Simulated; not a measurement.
# Sn2NO2: the cost of one run

Computed with an electronic-structure code (DFT PBE+D3(BJ), scalar-relativistic, plane waves, PAW, unless a step's input says otherwise).

6 further runs of the same task are left out: 6 set aside as unsound or not needed. Runs told in other sessions of the task aren't counted.

### Step 1. Starting point

Symmetry: P4mm, No. 99, tetragonal system. Conventional cell: a = 3.820 Å, b = 3.820 Å, c = 19.363 Å, α = 90.00°, β = 90.00°, γ = 90.00°. Sn (site symmetry 4mm) is surrounded by 4 O at 2.25 Å. O (site symmetry 2mm) has 4 Sn at 2.25 Å in its first shell of neighbours. Around Sn (site symmetry 4mm) lie 1 N at 1.61 Å and 4 O at 2.25 Å. N (site symmetry 4mm) has 1 Sn at 1.61 Å in its first shell of neighbours.

Structure file:

```
Sn O N
1.0
     3.82017    0.00000    0.00000
     0.00000    3.82017    0.00000
     0.00000    0.00000   19.36304
Sn O N
2 2 1
Direct
  0.50000 0.00000 0.20658
  0.00000 0.50000 0.32862
  0.00000 0.00000 0.26760
  0.50000 0.50000 0.26760
  0.00000 0.50000 0.41177
```

This is the geometry of the first run shown, built on a cell relaxed beforehand with the same method.

### Step 2. Plan of the line

Atoms count from 1 in the order of the input.

N is moved along a line over the surface and along the normal, above a rigid substrate.

The axes are (1) position of N5 along the diagonal of the surface cell, from above Sn4: 8 values from 0.00 to 4.73 Å, periodic; (2) height of N5 above the plane of Sn4: 8 values from −0.30 to 3.85 Å.

Nothing else is relaxed. Points are written as (first, second).

### Step 3. Grid point (0.00 Å, 1.61 Å)

The cell repeats along c, and a dipole correction in the vacuum removes the field between the copies.

input.yaml reads:

```yaml
crystal:
  lattice:
    - [3.8201712201, 0.0, 0.0]
    - [0.0, 3.8201712201, 0.0]
    - [0.0, 0.0, 19.3630353962]
  atoms:
    - { symbol: Sn, position: [0.5, 0.0, 0.2065791813] }
    - { symbol: O, position: [0.0, 0.0, 0.267598421] }
    - { symbol: O, position: [0.5, 0.5, 0.267598421] }
    - { symbol: Sn, position: [0.0, 0.5, 0.3286176607] }
    - { symbol: "N", position: [0.0, 0.5, 0.4117657812], spin: 3.0 }
basis:
  ecutwfc: 420
kpoints:
  mp_grid: { grid: [7, 7, 1] }
hamiltonian:
  xc: pbe
  pseudopotentials: { kind: paw, paw: { folder: soft_1 } }
  dispersion: d3bj
scf:
  occupations: { method: gaussian, width: 0.05 }
output:
  forces: true
  eigenvalues: true
  populations: true
magnetization:
  spin_polarized: true
efield:
  axis: 3
  dipole_correction: true
  ramp_width: 0.04
```

Command:

```console
$ dft run input.yaml --threads 1 --pin off --max-ram 3072MiB --backend cpu --events-out ev --progress --plain --runs-dir out
```

Q: Estimate wall time and peak memory on 1 thread of AMD EPYC 9R45 (Zen 5), shared host.

About 11 s, with a peak of 0.53 GiB.
